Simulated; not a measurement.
**MgPbBr3: a trial structure relaxed**

Where does this trial cell of MgPbBr3 go when cell and atoms are let free?

Method: DFT PBE, scalar-relativistic, plane waves, PAW.

### 1 The structure to begin with

The structure is tetragonal, space group P4/mmm (No. 123). Conventional cell: a = 4.316 Å, b = 4.316 Å, c = 8.596 Å, α = 90.00°, β = 90.00°, γ = 90.00°. Mg (site symmetry 4/mmm) has 4 Pb at 3.05 Å as nearest neighbours. Pb (site symmetry 4/mmm) is surrounded by 2 Br at 2.45 Å. Br (site symmetry 4mm) is surrounded by 1 Br at 1.85 Å and 1 Pb at 2.45 Å. Br (site symmetry 4/mmm) has 2 Br at 1.85 Å as nearest neighbours.

Structure file:

```xyz
5
Lattice="4.3158 0.0000 0.0000 0.0000 4.3158 0.0000 0.0000 0.0000 8.5963" Properties=species:S:1:pos:R:3 pbc="T T T"
Mg    2.1579    2.1579    0.0000
Pb    0.0000    0.0000    0.0000
Br    0.0000    0.0000    6.1472
Br    0.0000    0.0000    2.4491
Br    0.0000    0.0000    4.2981
```

A structure generator made this guess: random cell by space group and Wyckoff sites (P4/mmm, No. 123). Its size is a rough estimate.

### 2 The guess as it stands, on a coarse mesh

Contents of input.yaml:

```yaml
crystal:
  lattice:
    - [4.31582053, 0.0, 0.0]
    - [0.0, 4.31582053, 0.0]
    - [0.0, 0.0, 8.5962816]
  atoms:
    - { symbol: Mg, position: [0.5, 0.5, 0.0] }
    - { symbol: Pb, position: [0.0, 0.0, 0.0] }
    - { symbol: Br, position: [0.0, 0.0, 0.71509748] }
    - { symbol: Br, position: [0.0, 0.0, 0.28490252] }
    - { symbol: Br, position: [0.0, 0.0, 0.5] }
basis:
  ecutwfc: 420
kpoints:
  mp_grid: { grid: [4, 4, 2] }
hamiltonian:
  xc: pbe
scf:
  occupations: { method: gaussian, width: 0.1 }
  lower_state_search: "off"
output:
  forces: true
  stress: true
  eigenvalues: true
```

Started as:

```console
dft run input.yaml --threads 1 --pin off --max-ram 2560MiB --backend cpu --events-out ev --progress --plain --runs-dir out
```

The log of the run, cut to the lines that bear on the results:

```text
[...]
SCF converged after 7 iterations
Free energy (F): -22166.791187 eV
[...]
E sigma→0 (E₀):  -22166.789767 eV
Entropy (-TS):   -0.002840 eV (-0.568 meV/atom)
Fermi energy:    6.070805 eV
[...]
--- Forces (eV/Å), atoms counted from 1 ---
  atom   1  Mg     0.00000000     0.00000000     0.00000000
  atom   2  Pb     0.00000000     0.00000000     0.00000000
  atom   3  Br     0.00000000     0.00000000    20.00969090
  atom   4  Br     0.00000000     0.00000000   -20.00969090
  atom   5  Br    -0.00000000     0.00000000     0.00000000
[...]
--- Stress (GPa, compression-positive) ---
        0.465584       0.000000       0.000000
        0.000000       0.465584       0.000000
        0.000000       0.000000     120.395631
  P = ⅓ Tr σ = 40.4423 GPa (404.423 kbar)
--- Band table (eV; the first three rows and the last of 12) ---
  k-point 0: bands = ["-70.7926", "-37.6093", "-37.5226", "-37.5226", "-16.7343", "-13.7620", "-12.2679", "-11.5332", "-11.5332", "-11.3468", "-11.3288", "-8.3230", "-4.8254", "-3.0881", "-1.7727", "-1.7727", "0.9001", "0.9001", "3.5537", "3.5537", "4.8715", "5.7791", "6.5596", "6.9166", [...]
[...]
```

Wall time 3 s (1 thread of Intel Xeon Platinum 8488C (Sapphire Rapids), shared host); peak memory 0.44 GiB.

Read-out: pressure 40.4 GPa, largest force 20.01 eV/Å, gap on this mesh none (metal). A cheap, loose relaxation comes first.

### 3 A loose first relaxation

Changes to input.yaml since step 2:

```diff
@@ -24 +24,6 @@
   eigenvalues: true
+relax:
+  adjacent_minimum: "off"
+  f_tol: 0.04
+  max_steps: 70
+  cell: { stress_tol: 0.4 }
```

Started as:

```console
dft run input.yaml --threads 1 --pin off --max-ram 2560MiB --backend cpu --events-out ev --progress --plain --runs-dir out
```

The log of the run:

```text
Warning: RAYON_NUM_THREADS=1 ignored (pool sized by the plan → 1); use --threads N
Engine: dft, x86_64-unknown-linux-gnu
Pseudopotentials: kind: paw
Pseudopotential: Mg, paw, valence charge 10, recommended cutoff 420 eV (normal), Mg.paw
Pseudopotential: Pb, paw, valence charge 14, recommended cutoff 420 eV (normal), Pb.paw
Pseudopotential: Br, paw, valence charge 7, recommended cutoff 420 eV (normal), Br.paw
Functional definition: PBE
  parameter kappa = 0.804
  parameter beta = 0.06672455060314922
  exchange = pbe_x(kappa = kappa, mu = beta*pi^2/3)
  correlation = pbe_c(beta = beta)
Crystal: 5 atoms, lattice volume = 160.117 Å³
Basis set: ecut = 420 eV, 3101 PW (Γ), exchange–correlation on 60×60×120 points (8 copies of the dense FFT grid, shifted against one another)
Bands: 28, of which v1, the nominal top of the filled ones, is band 23 counted from 1 (22 counted from 0)
Symmetry: 16 space group operations
Space group: P4/mmm (ITA 123), of the structure as read, at distance tolerance 5.4e-5 Å
k-points: 12 of 32
Non-local potential: Mg, projectors of the file, l = 0: 3, l = 1: 2, l = 2: 1
Non-local potential: Pb, projectors of the file, l = 0: 2, l = 1: 2, l = 2: 2, l = 3: 2
Non-local potential: Br, projectors of the file, l = 0: 2, l = 1: 2, l = 2: 2
PAW form: soft (Blöchl's): semilocal exchange-correlation on the pseudo side does not see the compensation charge
PAW one-centre angular grid: Mg, 110 points (default); XC on 64 Gauss nodes
PAW one-centre angular grid: Pb, 590 points (default); XC on 64 Gauss nodes
PAW one-centre angular grid: Br, 110 points (default); XC on 64 Gauss nodes
Initial density: superposition of atomic densities (neutral atoms: chi_scale 0, normalization atom), corrected by the library's trained network
Initial wavefunctions: pseudopotential atomic-orbital guess
Functional: x = pbe(κ = 0.804, μ = 0.2195149727645171), c = pbe(β = 0.06672455060314922)
SCF iter   1: F=—  HF=-22166.908497 eV  |F-HF|=—  |Δ(HF+E_count)|=         —  Δρ=9.98e-3  dr2=4.72e-1  ethr=1.77e-3  ⟨swp⟩=10.4  Hψ=2114  notcnv=0
preconditioner: auto → Resta (q_TF=auto, 2.208 Å⁻¹)  ε∞=2.9  [insulator: Δε(μ)=0.327 eV  Ē_g=12.158 eV  σ=0.100 eV  W_gap=0.97  n_scr=38 (ndim 8)  ℏωp=16.9 eV  f_vac=0.141  D(μ)=0.10/eV (n_scr^D=0)  ε∞_Penn≈2.9]
SCF iter   2: F=—  HF=-22166.798487 eV  |F-HF|=—  |Δ(HF+E_count)|=   1.10e-1  Δρ=4.47e-3  dr2=3.62e-2  ethr=1.05e-3  ⟨swp⟩=3.5  Hψ=556  notcnv=0  defer=15
SCF iter   3: F=—  HF=-22166.790747 eV  |F-HF|=—  |Δ(HF+E_count)|=   7.74e-3  Δρ=1.40e-3  dr2=2.65e-3  ethr=8.04e-5  ⟨swp⟩=2.0  Hψ=484  notcnv=0  defer=14
SCF iter   4: F=—  HF=-22166.791131 eV  |F-HF|=—  |Δ(HF+E_count)|=   3.84e-4  Δρ=2.52e-4  dr2=1.28e-4  ethr=5.89e-6  ⟨swp⟩=2.2  Hψ=547  notcnv=0  defer=14
SCF iter   5: F=—  HF=-22166.791247 eV  |F-HF|=—  |Δ(HF+E_count)|=   1.16e-4  Δρ=8.36e-5  dr2=2.20e-5  ethr=2.85e-7  ⟨swp⟩=2.6  Hψ=601  notcnv=0  defer=14
SCF iter   6: F=—  HF=-22166.791184 eV  |F-HF|=—  |Δ(HF+E_count)|=   6.29e-5  Δρ=1.76e-5  dr2=9.83e-7  ethr=4.89e-8  ⟨swp⟩=2.3  Hψ=573  notcnv=0  defer=14
SCF iter   7: F=-22166.791187 eV  HF=-22166.791187 eV  |F-HF|=1.53e-7  |Δ(HF+E_count)|=   2.42e-6  Δρ=5.08e-6  dr2=5.33e-8  ethr=2.22e-10  ⟨swp⟩=14.8  Hψ=2240  notcnv=0
SCF 1 converged in 7 iterations: F = -22166.791187 eV  dr2 = 5.33e-8
relax step   1: F+E_penalty+E_count = -22166.79118675 eV  Δ(F+E_penalty+E_count) = +0.000e0 eV  max|allowed force component| = 2.001e1 eV/Å  Δτ_max = 0.0000 Å  P = +40.442 GPa  Ω = 160.117 Å³  (7 SCF iters, dr2 threshold 1.00e-7 eV, accepted)
Crystal: 5 atoms, lattice volume = 168.009 Å³
Basis set: ecut = 420 eV, 3255 PW (Γ), exchange–correlation on 60×60×120 points (8 copies of the dense FFT grid, shifted against one another)
Initial density: handed on by an earlier stage of this run
Initial wavefunctions: those handed on with the density
iter 1 solved again at ethr=1.13e-3 eV; its pass at ethr=3.10e-3 eV (dr2=5.08e-1 eV) is discarded
SCF iter   1: F=—  HF=-22174.749343 eV  |F-HF|=—  |Δ(HF+E_count)|=         —  Δρ=8.34e-3  dr2=5.06e-1  ethr=1.13e-3  ⟨swp⟩=1.1  Hψ=2321  notcnv=0
preconditioner: auto → LDOS  [insulator: Δε(μ)=0.174 eV  Ē_g=12.312 eV  σ=0.100 eV  W_gap=0.74  n_scr=38 (ndim 8)  ℏωp=16.7 eV  f_vac=0.180  D(μ)=1.38/eV (n_scr^D=2)  ε∞_Penn≈2.8  β→1.0]
SCF iter   2: F=—  HF=-22174.597028 eV  |F-HF|=—  |Δ(HF+E_count)|=   1.52e-1  Δρ=4.32e-3  dr2=4.78e-2  ethr=1.13e-3  ⟨swp⟩=4.2  Hψ=764  notcnv=0
SCF iter   3: F=—  HF=-22174.580480 eV  |F-HF|=—  |Δ(HF+E_count)|=   1.65e-2  Δρ=1.52e-3  dr2=1.16e-2  ethr=1.06e-4  ⟨swp⟩=2.3  Hψ=679  notcnv=0  defer=7
SCF iter   4: F=—  HF=-22174.577386 eV  |F-HF|=—  |Δ(HF+E_count)|=   3.09e-3  Δρ=5.00e-4  dr2=7.85e-4  ethr=2.57e-5  ⟨swp⟩=2.0  Hψ=457  notcnv=0  defer=7
SCF iter   5: F=—  HF=-22174.577038 eV  |F-HF|=—  |Δ(HF+E_count)|=   3.48e-4  Δρ=1.14e-4  dr2=1.08e-4  ethr=1.74e-6  ⟨swp⟩=2.0  Hψ=548  notcnv=0  defer=7
SCF iter   6: F=—  HF=-22174.577001 eV  |F-HF|=—  |Δ(HF+E_count)|=   3.67e-5  Δρ=2.27e-5  dr2=2.63e-6  ethr=2.39e-7  ⟨swp⟩=2.0  Hψ=483  notcnv=0  defer=7
SCF iter   7: F=-22174.577000 eV  HF=-22174.577000 eV  |F-HF|=5.53e-9  |Δ(HF+E_count)|=   4.58e-7  Δρ=5.98e-6  dr2=6.91e-8  ethr=1.11e-9  ⟨swp⟩=12.9  Hψ=2115  notcnv=0
SCF 2 converged in 7 iterations: F = -22174.577000 eV  dr2 = 6.91e-8
relax step   2: F+E_penalty+E_count = -22174.57700046 eV  Δ(F+E_penalty+E_count) = -7.786e0 eV  max|allowed force component| = 2.190e0 eV/Å  Δτ_max = 0.1699 Å  P = +21.883 GPa  Ω = 168.009 Å³  energy of the carried Pulay correction = -9.019e-4 eV  (7 SCF iters, dr2 threshold 5.00e-7 eV, accepted)
Crystal: 5 atoms, lattice volume = 176.021 Å³
Basis set: ecut = 420 eV, 3431 PW (Γ), exchange–correlation on 60×60×120 points (8 copies of the dense FFT grid, shifted against one another)
iter 1 solved again at ethr=4.74e-4 eV; its pass at ethr=3.10e-3 eV (dr2=2.13e-1 eV) is discarded
SCF iter   1: F=—  HF=-22177.162464 eV  |F-HF|=—  |Δ(HF+E_count)|=         —  Δρ=4.00e-3  dr2=2.13e-1  ethr=4.74e-4  ⟨swp⟩=1.3  Hψ=2116  notcnv=0
preconditioner: auto → LDOS  [insulator: Δε(μ)=0.183 eV  Ē_g=12.371 eV  σ=0.100 eV  W_gap=0.78  n_scr=38 (ndim 8)  ℏωp=16.6 eV  f_vac=0.179  D(μ)=1.59/eV (n_scr^D=2)  ε∞_Penn≈2.8  β→1.0]
SCF iter   2: F=—  HF=-22177.113124 eV  |F-HF|=—  |Δ(HF+E_count)|=   4.93e-2  Δρ=3.30e-3  dr2=2.90e-2  ethr=4.73e-4  ⟨swp⟩=3.2  Hψ=555  notcnv=0
SCF iter   3: F=—  HF=-22177.104163 eV  |F-HF|=—  |Δ(HF+E_count)|=   8.96e-3  Δρ=1.15e-3  dr2=9.86e-3  ethr=6.43e-5  ⟨swp⟩=2.0  Hψ=650  notcnv=0  defer=3
SCF iter   4: F=—  HF=-22177.101888 eV  |F-HF|=—  |Δ(HF+E_count)|=   2.27e-3  Δρ=3.06e-4  dr2=8.66e-4  ethr=2.19e-5  ⟨swp⟩=2.0  Hψ=422  notcnv=0  defer=3
SCF iter   5: F=—  HF=-22177.101618 eV  |F-HF|=—  |Δ(HF+E_count)|=   2.70e-4  Δρ=7.48e-5  dr2=4.20e-5  ethr=1.93e-6  ⟨swp⟩=2.0  Hψ=464  notcnv=0  defer=3
SCF iter   6: F=—  HF=-22177.101715 eV  |F-HF|=—  |Δ(HF+E_count)|=   9.69e-5  Δρ=1.32e-5  dr2=5.53e-7  ethr=9.34e-8  ⟨swp⟩=2.1  Hψ=459  notcnv=0  defer=3
SCF iter   7: F=-22177.101715 eV  HF=-22177.101715 eV  |F-HF|=2.13e-9  |Δ(HF+E_count)|=   1.20e-7  Δρ=2.80e-6  dr2=1.07e-8  ethr=1.11e-9  ⟨swp⟩=10.5  Hψ=1775  notcnv=0
SCF 3 converged in 7 iterations: F = -22177.101715 eV  dr2 = 1.07e-8
relax step   3: F+E_penalty+E_count = -22177.10171517 eV  Δ(F+E_penalty+E_count) = -2.525e0 eV  max|allowed force component| = 1.871e0 eV/Å  Δτ_max = 0.0146 Å  P = +13.783 GPa  Ω = 176.021 Å³  energy of the carried Pulay correction = -1.774e-3 eV  (7 SCF iters, dr2 threshold 5.00e-7 eV, accepted)
[... from here on, the SCF cycles and remarks between the steps are left out ...]
relax step   4: F+E_penalty+E_count = -22178.70900056 eV  Δ(F+E_penalty+E_count) = -1.607e0 eV  max|allowed force component| = 9.173e-1 eV/Å  Δτ_max = 0.0069 Å  P = +7.981 GPa  Ω = 183.322 Å³  energy of the carried Pulay correction = -2.534e-3 eV  (7 SCF iters, dr2 threshold 5.00e-7 eV, accepted)
relax step   5: F+E_penalty+E_count = -22179.58553433 eV  Δ(F+E_penalty+E_count) = -8.765e-1 eV  max|allowed force component| = 3.627e-1 eV/Å  Δτ_max = 0.0071 Å  P = +3.918 GPa  Ω = 190.499 Å³  energy of the carried Pulay correction = -3.250e-3 eV  (8 SCF iters, dr2 threshold 5.00e-7 eV, accepted)
relax step   6: F+E_penalty+E_count = -22179.96346488 eV  Δ(F+E_penalty+E_count) = -3.779e-1 eV  max|allowed force component| = 1.111e-1 eV/Å  Δτ_max = 0.0043 Å  P = +1.067 GPa  Ω = 195.471 Å³  energy of the carried Pulay correction = -3.730e-3 eV  (8 SCF iters, dr2 threshold 5.00e-7 eV, accepted)
relax step   7: F+E_penalty+E_count = -22180.00502792 eV  Δ(F+E_penalty+E_count) = -4.156e-2 eV  max|allowed force component| = 4.017e-2 eV/Å  Δτ_max = 0.0020 Å  P = +0.212 GPa  Ω = 196.044 Å³  energy of the carried Pulay correction = -3.784e-3 eV  (6 SCF iters, dr2 threshold 5.00e-7 eV, accepted)
relax step   8: F+E_penalty+E_count = -22180.00644802 eV  Δ(F+E_penalty+E_count) = -1.420e-3 eV  max|allowed force component| = 2.031e-2 eV/Å  Δτ_max = 0.0013 Å  P = +0.019 GPa  Ω = 196.564 Å³  energy of the carried Pulay correction = -3.833e-3 eV  (5 SCF iters, dr2 threshold 5.00e-7 eV, accepted)
relax step   9: F+E_penalty+E_count = -22180.08388893 eV  Δ(F+E_penalty+E_count) = -7.744e-2 eV  max|allowed force component| = 2.354e-2 eV/Å  Δτ_max = 0.0000 Å  P = +0.558 GPa  Ω = 196.564 Å³  stress off target by 1.47e0 GPa  SCF on the basis re-selected at this cell (its energy is not comparable with the rows above)  (6 SCF iters)
relax step  10: F+E_penalty+E_count = -22180.09320771 eV  Δ(F+E_penalty+E_count) = -9.319e-3 eV  max|allowed force component| = 1.324e-2 eV/Å  Δτ_max = 0.0026 Å  P = +0.087 GPa  Ω = 199.361 Å³  energy of the carried Pulay correction = -1.565e-4 eV  (7 SCF iters, dr2 threshold 5.00e-7 eV, accepted)
iter 1 solved again at ethr=6.76e-7 eV; its pass at ethr=3.10e-3 eV (dr2=3.04e-4 eV) is discarded
SCF iter   1: F=—  HF=-22180.093439 eV  |F-HF|=—  |Δ(HF+E_count)|=         —  Δρ=1.97e-5  dr2=1.18e-7  ethr=6.76e-7  ⟨swp⟩=4.0  Hψ=2792  notcnv=0
eigensolver tolerance schedule: the retry pair's looser diagonalisation over-reported the residual by 2580.54 of it (diagonalisation noise at 1.29 of the residual, at the tolerance the schedule requests for it); recorded, not acted on — ethr = c·dr2/N_el stays at c = 1.0e-1
preconditioner: auto → LDOS  [insulator: Δε(μ)=0.112 eV  Ē_g=11.652 eV  σ=0.100 eV  W_gap=0.56  n_scr=30 (ndim 8)  ℏωp=16.0 eV  f_vac=0.166  D(μ)=3.68/eV (n_scr^D=18)  ε∞_Penn≈2.9  β→1.0]
SCF iter   2: F=—  HF=-22180.093368 eV  |F-HF|=—  |Δ(HF+E_count)|=   7.02e-5  Δρ=2.77e-6  dr2=2.16e-8  ethr=2.62e-10  ⟨swp⟩=3.8  Hψ=807  notcnv=0
SCF iter   3: F=—  HF=-22180.093368 eV  |F-HF|=—  |Δ(HF+E_count)|=   8.85e-9  Δρ=1.34e-6  dr2=5.78e-9  ethr=4.81e-11  ⟨swp⟩=2.0  Hψ=555  notcnv=0
SCF iter   4: F=-22180.093368 eV  HF=-22180.093368 eV  |F-HF|=2.74e-8  |Δ(HF+E_count)|=   2.86e-8  Δρ=7.59e-7  dr2=1.08e-9  ethr=7.11e-12  ⟨swp⟩=7.2  Hψ=1541  notcnv=0
SCF 11 converged in 4 iterations: F = -22180.093368 eV  dr2 = 1.08e-9
relax step  11: F+E_penalty+E_count = -22180.09336845 eV  Δ(F+E_penalty+E_count) = -1.607e-4 eV  max|allowed force component| = 1.328e-2 eV/Å  Δτ_max = 0.0000 Å  P = +0.086 GPa  Ω = 199.361 Å³  stress off target by 2.16e-1 GPa  SCF on the basis re-selected at this cell (its energy is not comparable with the rows above)  (4 SCF iters)
basis re-selected at this cell: Δ(F+E_penalty+E_count) = -1.607e-4 eV, ΔP = -0.001 GPa vs the last step (what re-selecting the basis moved, of the pressure what is left beyond the Pulay correction that the steps carried, after the strain that the cell walked since its last selection, with what the two solves' SCF thresholds leave and, on support functions, any second-order correction that the steps lacked; it is no measure of the basis error at this ecutwfc). This SCF's stress stands 2.16e-1 GPa from its target on what of the cell is left free (relax.cell.stress_tol is 4.00e-1 GPa) and its largest allowed force component is 1.33e-2 eV/Å (relax.f_tol is 4.00e-2 eV/Å): within both
SCF converged after 4 iterations
Free energy (F): -22180.093368 eV
Harris-Foulkes:  -22180.093368 eV  (|F-HF|=2.74e-8)
Internal energy: -22180.074960 eV  (E = F + TS)
E sigma→0 (E₀):  -22180.084164 eV
Entropy (-TS):   -0.018408 eV (-3.682 meV/atom)
Fermi energy:    1.779403 eV
--- Per-component energies (eV) ---
  E_band       = -635.657113
  E_kinetic    = 759.067231
  E_local      = -5259.362328  (includes V_loc(G=0)·N_el)
  E_nonlocal   = 656.488815
  E_hartree    = 2041.910151
  E_xc         = -1037.346078
  E_vxc        = -473.116010  (∫ρ·V_xc dr)
  E_paw        = -17440.930175  (= ΣΔE_a)
  E_vpaw       = -402.555035  (= ΣTr[D̂ρ^β])
  E_aug_tail   = 0.000047  (compensation charges beyond the density's cutoff)
  E_ewald      = -1899.902623
  E_smearing   = -0.018408  (= −TS)
  E_closure    = 0.000000  (closes the sum)
  Σ components = -22180.093368   (vs F -22180.093368, Δ=0.00e0)
--- Forces (eV/Å), atoms counted from 1 ---
  atom   1  Mg     0.00000000    -0.00000000     0.00000000
  atom   2  Pb     0.00000000    -0.00000000     0.00000000
  atom   3  Br     0.00000000     0.00000000    -0.01328227
  atom   4  Br     0.00000000     0.00000000     0.01328227
  atom   5  Br    -0.00000000     0.00000000     0.00000000
  max |Σ_I F_I| component: 6.71e-30 eV/Å
--- Stress (GPa, compression-positive) ---
        0.021635      -0.000000       0.000000
       -0.000000       0.021635       0.000000
        0.000000       0.000000       0.215692
  P = ⅓ Tr σ = 0.0863 GPa (0.863 kbar)
--- Band table (eV; the first three rows and the last of 12) ---
  k-point 0: bands = ["-74.8469", "-41.6480", "-41.5812", "-41.5812", "-14.9076", "-14.8131", "-14.7884", "-14.7714", "-14.7714", "-13.0827", "-12.3439", "-11.2544", "-7.0094", "-3.2505", "-0.0747", "-0.0747", "0.2977", "0.5204", "0.5204", "1.3635", "1.3635", "1.4056", "3.0416", "3.0416", "3.3038", "4.8051", "6.5039", "7.0614"]
  k-point 1: bands = ["-74.8469", "-41.6480", "-41.5812", "-41.5812", "-14.9056", "-14.8131", "-14.7884", "-14.7714", "-14.7714", "-13.1056", "-12.3208", "-11.2421", "-7.1106", "-2.4817", "-1.3927", "-0.0115", "-0.0115", "0.3727", "0.3727", "1.5049", "1.5049", "2.9698", "2.9698", "3.0874", "3.7378", "3.8586", "6.5060", "6.9523"]
  k-point 2: bands = ["-74.8469", "-41.6480", "-41.5814", "-41.5812", "-14.9005", "-14.8195", "-14.7779", "-14.7708", "-14.7705", "-13.0522", "-12.3135", "-11.2210", "-6.7192", "-3.1893", "-0.8632", "-0.0184", "-0.0135", "0.0383", "0.4918", "0.5685", "1.4234", "1.4317", "1.6548", "3.4301", "5.0295", "5.0315", "7.4315", "7.9746"]
  k-point 11: bands = ["-74.8468", "-41.6480", "-41.5815", "-41.5815", "-14.8779", "-14.8489", "-14.7829", "-14.7829", "-14.7181", "-12.9919", "-12.1848", "-11.1346", "-5.9370", "-2.2190", "-0.9798", "-0.8398", "-0.8398", "-0.7532", "-0.7532", "0.6863", "0.6863", "0.8888", "0.8888", "1.9010", "3.8820", "5.7294", "6.1940", "7.8527"]
--- Relaxed structure (9 steps of the walk, 9 accepted, 2 SCFs on fresh bases) ---
  F+E_penalty+E_count = -22180.09336845 eV   max|allowed force component| = 1.328e-2 eV/Å   (the final SCF, on the basis selected at the relaxed cell)
  cell:  # Å, volume = 199.3605 Å³
    - [4.25624350325634, -1.7220427248334788e-34, 0.0]
    - [-4.78345201342633e-34, 4.25624350325634, 0.0]
    - [0.0, 0.0, 11.004902460328575]
  atoms:
    - { symbol: Mg, position: [0.5, 0.5, 2.5224910558665373e-20] }
    - { symbol: Pb, position: [8.565995058501876e-37, -1.1330537183900736e-37, 2.5224910558665373e-20] }
    - { symbol: Br, position: [3.949345893426942e-38, 1.045895740052375e-37, 0.7359563769323538] }
    - { symbol: Br, position: [6.809217057632659e-38, 5.7306370757036385e-37, 0.2640436230676461] }
    - { symbol: Br, position: [-1.2215735401392978e-36, 4.9135310287877205e-37, 0.49999999999999994] }
```

It took 37 s on 1 thread of Intel Xeon Platinum 8488C (Sapphire Rapids), shared host; peak memory 0.5 GiB.

The steps of the relaxation:

| step | E - E(step 1) (eV/cell) | largest force component (eV/Å) | pressure (GPa) | volume (Å³) |
| --- | --- | --- | --- | --- |
| 1 | 0.0000 | 20.0097 | 40.44 | 160.12 |
| 2 | -7.7858 | 2.1898 | 21.88 | 168.01 |
| 3 | -10.3105 | 1.8709 | 13.78 | 176.02 |
| 4 | -11.9178 | 0.9173 | 7.98 | 183.32 |
| 5 | -12.7943 | 0.3627 | 3.92 | 190.50 |
| 6 | -13.1723 | 0.1111 | 1.07 | 195.47 |
| 7 | -13.2138 | 0.0402 | 0.21 | 196.04 |
| 8 | -13.2153 | 0.0203 | 0.02 | 196.56 |
| 9 | -13.2927 | 0.0235 | 0.56 | 196.56 |
| 10 | -13.3020 | 0.0132 | 0.09 | 199.36 |
| 11 | -13.3022 | 0.0133 | 0.09 | 199.36 |

Step 1 is the start. Steps 9, 11 each repeat the geometry before them on a plane-wave basis chosen anew, so the energy can jump there without any move.

|  | before | after | change |
| --- | --- | --- | --- |
| a (Å) | 4.316 | 4.256 | -1.4 % |
| b (Å) | 4.316 | 4.256 | -1.4 % |
| c (Å) | 8.596 | 11.005 | +28.0 % |
| volume (Å³/atom) | 32.02 | 39.87 | +24.5 % |
| shortest distance (Å) | 1.849 | 2.597 | +40.4 % |
| space group (0.01 Å) | P4/mmm | P4/mmm | same |

Forces and stress were held to the start's 16 operations: a distortion of lower symmetry was not tested.

(Part 1 of 2 ends here.)
